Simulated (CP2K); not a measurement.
# B3LYP/6-31G(d) (spherical functions) run of Si2NH6Cl (SMILES N[SiH]([SiH3])Cl)

What is the energy change on altering one bond length of Si2NH6Cl at B3LYP/6-31G* (spherical functions)? 

The calculation is run with CP2K 2026.2.

4 further runs of the same task are left out: 4 set aside as unsound or not needed.

**1. The structure to begin with**

Si2NH6Cl has 10 atoms, charge 0, and is taken as a singlet. SMILES: `N[SiH]([SiH3])Cl`. The coordinates come from a PBE0-D4/def2-TZVP relaxation. This is one conformer, not always the lowest.

Bond lengths: N1–Si2 1.706 Å, Si2–Si3 2.336 Å, Si2–Cl4 2.083 Å, N1–H5 1.008 Å, N1–H6 1.008 Å, Si2–H7 1.482 Å, Si3–H8 1.486 Å, Si3–H9 1.489 Å, Si3–H10 1.488 Å. Some angles: N1–Si2–Si3 109.4°, N1–Si2–Cl4 114.5°, Si3–Si2–Cl4 106.1°, N1–Si2–H7 107.1°, Si3–Si2–H7 114.7°, Cl4–Si2–H7 105.1°, Si2–N1–H5 120.5°, Si2–N1–H6 120.3°, Si2–Si3–H8 110.2°, Si2–Si3–H9 108.8°.

**2. The energy at B3LYP/6-31G(d) (spherical functions)**

Input file job.inp:

```
&GLOBAL
   PROJECT_NAME job
   RUN_TYPE ENERGY
   PRINT_LEVEL MEDIUM
&END GLOBAL

&FORCE_EVAL
   METHOD Quickstep
   &DFT
      BASIS_SET_FILE_NAME ./6_31gs.basis
      POTENTIAL_FILE_NAME POTENTIAL
      CHARGE 0
      MULTIPLICITY 1
      &QS
         METHOD GAPW
         EPS_DEFAULT 1.0E-10
      &END QS
      &MGRID
         CUTOFF 280
         REL_CUTOFF 50
         NGRIDS 4
      &END MGRID
      &POISSON
         PERIODIC NONE
         POISSON_SOLVER MULTIPOLE
      &END POISSON
      ! self-consistent field
      &SCF
         SCF_GUESS ATOMIC
         EPS_SCF 1.0E-07
         MAX_SCF 150
         ADDED_MOS 3
         &DIAGONALIZATION
            ALGORITHM STANDARD
         &END DIAGONALIZATION
         &MIXING
            METHOD DIRECT_P_MIXING
            ALPHA 0.4
         &END MIXING
      &END SCF
      ! exchange and correlation
      &XC
         &XC_FUNCTIONAL
            &HYB_GGA_XC_B3LYP
            &END HYB_GGA_XC_B3LYP
         &END XC_FUNCTIONAL
         &HF
            FRACTION 0.2
            &SCREENING
               EPS_SCHWARZ 1.0E-10
               SCREEN_ON_INITIAL_P F
            &END SCREENING
            &INTERACTION_POTENTIAL
               POTENTIAL_TYPE COULOMB
            &END INTERACTION_POTENTIAL
            &MEMORY
               MAX_MEMORY 1050
            &END MEMORY
         &END HF
      &END XC
      &PRINT
         &MOMENTS
            PERIODIC F
            REFERENCE COM
            MAX_MOMENT 1
         &END MOMENTS
         &MO ON
            ENERGIES T
            OCCUPATION_NUMBERS T
            NDIGITS 6
            &EACH
               QS_SCF 0
            &END EACH
            ADD_LAST NUMERIC
         &END MO
         &LOWDIN ON
         &END LOWDIN
         &HIRSHFELD OFF
         &END HIRSHFELD
      &END PRINT
   &END DFT
   &SUBSYS
      &CELL
         ABC [angstrom] 10.6 11.8 11.1
         PERIODIC NONE
      &END CELL
      &COORD
         SCALED T
         N    0.43895755   0.64665678   0.44664414
         Si   0.47779717   0.50970763   0.41438288
         Si   0.55012736   0.42028390   0.58900450
         Cl   0.32865566   0.41138559   0.35098649
         H    0.38552358   0.66503814   0.51912162
         H    0.42412736   0.70275000   0.37962613
         H    0.57004245   0.51272458   0.31406757
         H    0.56844811   0.29725000   0.56661712
         H    0.45445755   0.43528390   0.68593243
         H    0.67134434   0.47097881   0.62970721
      &END COORD
      &KIND N
         BASIS_SET 6-31Gs
         POTENTIAL ALL
         LEBEDEV_GRID 194
         RADIAL_GRID 100
      &END KIND
      &KIND Si
         BASIS_SET 6-31Gs
         POTENTIAL ALL
         LEBEDEV_GRID 194
         RADIAL_GRID 100
      &END KIND
      &KIND Cl
         BASIS_SET 6-31Gs
         POTENTIAL ALL
         LEBEDEV_GRID 194
         RADIAL_GRID 100
      &END KIND
      &KIND H
         BASIS_SET 6-31Gs
         POTENTIAL ALL
         LEBEDEV_GRID 194
         RADIAL_GRID 100
      &END KIND
   &END SUBSYS
&END FORCE_EVAL
```

Launch:

```
$ OMP_NUM_THREADS=1 cp2k.psmp -i job.inp > job.out 2>&1
```

Log:

```text
CP2K| version string:                                       CP2K version 2026.2
[...]
 GLOBAL| Method name                                                        CP2K
[...]
 GLOBAL| Run type                                                         ENERGY
[...]
 DFT| Spin restricted Kohn-Sham (RKS) calculation                            RKS
 DFT| Multiplicity                                                             1
[...]
 DFT| Charge                                                                   0
[...]
 FUNCTIONAL| HYB_GGA_XC_B3LYP:
[...]
 QS| Method:                                                                GAPW
[...]
 QS| Density cutoff [a.u.]:                                                140.0
[...]
 QS| Relative density cutoff [a.u.]:                                        25.0
[...]
                             - Atoms:                                         10
[...]
                             - Spherical basis functions:                     80
[...]
 Number of electrons:                                                         58
[...]
     1 P_Mix/Diag. 0.40E+00    6.3     0.49435376     -1098.0164084998 -1.10E+03
[...]
    14 DIIS/Diag.  0.67E-07    1.6     0.00000008     -1097.6090778233  2.27E-13
  *** SCF run converged in    14 steps ***
[...]
  Overlap energy of the core charge distribution:               0.00000060293491
  Self energy of the core charge distribution:               -506.42566138256529
  Core Hamiltonian energy:                                   -593.46379911562929
  Hartree energy:                                             134.24263464927537
  Exchange-correlation energy:                                -16.10673630731890
  Hartree-Fock Exchange energy:                               -15.41900673910352
[...]
                     Mulliken Population Analysis
 #  Atom  Element  Kind  Atomic population                           Net charge
       1     N        1          7.837582                             -0.837582
       2     Si       2         13.486470                              0.513530
       3     Si       2         13.863229                              0.136771
       4     Cl       3         17.280126                             -0.280126
       5     H        4          0.661401                              0.338599
       6     H        4          0.657198                              0.342802
       7     H        4          1.059981                             -0.059981
       8     H        4          1.047365                             -0.047365
       9     H        4          1.053105                             -0.053105
      10     H        4          1.053544                             -0.053544
 # Total charge                             58.000000                 -0.000000
[...]
  Dipole moment [Debye]
    X=  0.4201223E+00 Y=  0.2189137E+01 Z=  0.7228767E+00  Total=      2.3433677
 ENERGY| Total FORCE_EVAL ( QS ) energy [hartree]          -1097.609077823330381
[...]
```

Run time: 28 s. Hardware: 1 thread of Arm Neoverse V2, shared host; peak memory 0.75 GiB.

**3. The distorted shape at the same level**

Input file molecule.xyz:

```xyz
10

N     -0.597501     2.366308    -0.352349
Si    -0.185801     0.750308    -0.710449
Si     0.580899    -0.304892     1.227851
Cl    -1.766701    -0.409892    -1.414149
H     -1.163901     2.583208     0.452151
H     -0.754701     3.028208    -1.096249
H      0.791999     0.785908    -1.823949
H      0.872200    -2.482600     0.855100
H     -0.433201    -0.127892     2.303751
H      1.865799     0.293308     1.679651
```

Input file job.inp:

```
&GLOBAL
    PROJECT job
    RUN_TYPE ENERGY
    PRINT_LEVEL MEDIUM
&END GLOBAL

&FORCE_EVAL
    METHOD Quickstep
    &DFT
        BASIS_SET_FILE_NAME ./6_31gs.basis
        POTENTIAL_FILE_NAME POTENTIAL
        CHARGE 0
        MULTIPLICITY 1
        ! Quickstep
        &QS
            METHOD GAPW
            EPS_DEFAULT 1.0E-10
        &END QS
        ! real-space grids
        &MGRID
            CUTOFF 280
            REL_CUTOFF 50
            NGRIDS 4
        &END MGRID
        ! isolated system
        &POISSON
            PERIODIC NONE
            POISSON_SOLVER MULTIPOLE
        &END POISSON
        &SCF
            SCF_GUESS ATOMIC
            EPS_SCF 1.0E-07
            MAX_SCF 80
            ADDED_MOS 3
            &DIAGONALIZATION
                ALGORITHM STANDARD
            &END DIAGONALIZATION
            &MIXING
                METHOD DIRECT_P_MIXING
                ALPHA 0.4
            &END MIXING
        &END SCF
        ! exchange and correlation
        &XC
            &XC_FUNCTIONAL
                &HYB_GGA_XC_B3LYP
                &END HYB_GGA_XC_B3LYP
            &END XC_FUNCTIONAL
            &HF
                FRACTION 0.2
                &SCREENING
                    EPS_SCHWARZ 1.0E-10
                    SCREEN_ON_INITIAL_P F
                &END SCREENING
                &INTERACTION_POTENTIAL
                    POTENTIAL_TYPE COULOMB
                &END INTERACTION_POTENTIAL
                &MEMORY
                    MAX_MEMORY 1050
                &END MEMORY
            &END HF
        &END XC
        ! extra output
        &PRINT
            &MOMENTS
                PERIODIC F
                REFERENCE COM
                MAX_MOMENT 1
            &END MOMENTS
            &MO ON
                ENERGIES T
                OCCUPATION_NUMBERS T
                NDIGITS 6
                &EACH
                    QS_SCF 0
                &END EACH
                ADD_LAST NUMERIC
            &END MO
            &LOWDIN ON
            &END LOWDIN
            &HIRSHFELD OFF
            &END HIRSHFELD
        &END PRINT
    &END DFT
    &SUBSYS
        ! vacuum box
        &CELL
            ABC [angstrom] 10.6 12.5 11.1
            PERIODIC NONE
        &END CELL
        &TOPOLOGY
            COORD_FILE_NAME molecule.xyz
            COORD_FILE_FORMAT XYZ
            &CENTER_COORDINATES
            &END CENTER_COORDINATES
        &END TOPOLOGY
        &KIND N
            BASIS_SET 6-31Gs
            POTENTIAL ALL
            LEBEDEV_GRID 194
            RADIAL_GRID 100
        &END KIND
        &KIND Si
            BASIS_SET 6-31Gs
            POTENTIAL ALL
            LEBEDEV_GRID 194
            RADIAL_GRID 100
        &END KIND
        &KIND Cl
            BASIS_SET 6-31Gs
            POTENTIAL ALL
            LEBEDEV_GRID 194
            RADIAL_GRID 100
        &END KIND
        &KIND H
            BASIS_SET 6-31Gs
            POTENTIAL ALL
            LEBEDEV_GRID 194
            RADIAL_GRID 100
        &END KIND
    &END SUBSYS
&END FORCE_EVAL
```

Launch:

```
$ OMP_NUM_THREADS=1 cp2k.psmp job.inp > job.out
```

Log, cut to the lines that bear on the results:

```text
CP2K| version string:                                       CP2K version 2026.2
[...]
 GLOBAL| Method name                                                        CP2K
[...]
 GLOBAL| Run type                                                         ENERGY
[...]
 DFT| Spin restricted Kohn-Sham (RKS) calculation                            RKS
 DFT| Multiplicity                                                             1
[...]
 DFT| Charge                                                                   0
[...]
 FUNCTIONAL| HYB_GGA_XC_B3LYP:
[...]
 QS| Method:                                                                GAPW
[...]
 QS| Density cutoff [a.u.]:                                                140.0
[...]
 QS| Relative density cutoff [a.u.]:                                        25.0
[...]
                             - Atoms:                                         10
[...]
                             - Spherical basis functions:                     80
[...]
 Number of electrons:                                                         58
[...]
     1 P_Mix/Diag. 0.40E+00    6.3     0.49420583     -1097.8792372056 -1.10E+03
[...]
    15 DIIS/Diag.  0.14E-06    1.6     0.00000006     -1097.5373178794 -6.82E-13
  *** SCF run converged in    15 steps ***
[...]
  Overlap energy of the core charge distribution:               0.00000057154726
  Self energy of the core charge distribution:               -506.42566138256529
  Core Hamiltonian energy:                                   -593.67665089812454
  Hartree energy:                                             134.46997704518012
  Exchange-correlation energy:                                -16.02127806395394
  Hartree-Fock Exchange energy:                               -15.39117743289023
[...]
                     Mulliken Population Analysis
 #  Atom  Element  Kind  Atomic population                           Net charge
       1     N        1          7.837713                             -0.837713
       2     Si       2         13.473202                              0.526798
       3     Si       2         13.882401                              0.117599
       4     Cl       3         17.270397                             -0.270397
[...]
  Dipole moment [Debye]
    X=  0.1683433E+00 Y=  0.3287071E+01 Z=  0.7313886E+00  Total=      3.3716617
 ENERGY| Total FORCE_EVAL ( QS ) energy [hartree]          -1097.537317879423199
[...]
```

Run time: 30 s. Hardware: 1 thread of Arm Neoverse V2, shared host; peak memory 0.76 GiB.

**4. What came out**

At B3LYP/6-31G* (spherical functions):

| quantity | value |
| --- | --- |
| first shape: total energy | -1097.60908 Eh |
| first shape: dipole moment | 2.34 D |
| first shape: HOMO energy | -7.49 eV |
| first shape: LUMO energy | 0.04 eV |
| first shape: HOMO–LUMO gap | 7.53 eV |
| distorted shape: total energy | -1097.53732 Eh |
| distorted shape: dipole moment | 3.37 D |
| distorted shape: HOMO energy | -7.48 eV |
| distorted shape: LUMO energy | -1.73 eV |
| distorted shape: HOMO–LUMO gap | 5.75 eV |
| energy change with the Si3–H8 bond stretched from 1.486 to 2.228 Å | 1.953 eV |

**Reading.** With the Si3–H8 bond stretched from 1.486 to 2.228 Å the energy rises by 1.95 eV (188 kJ/mol). The first shape isn't relaxed at this level, so the change isn't measured from a minimum.
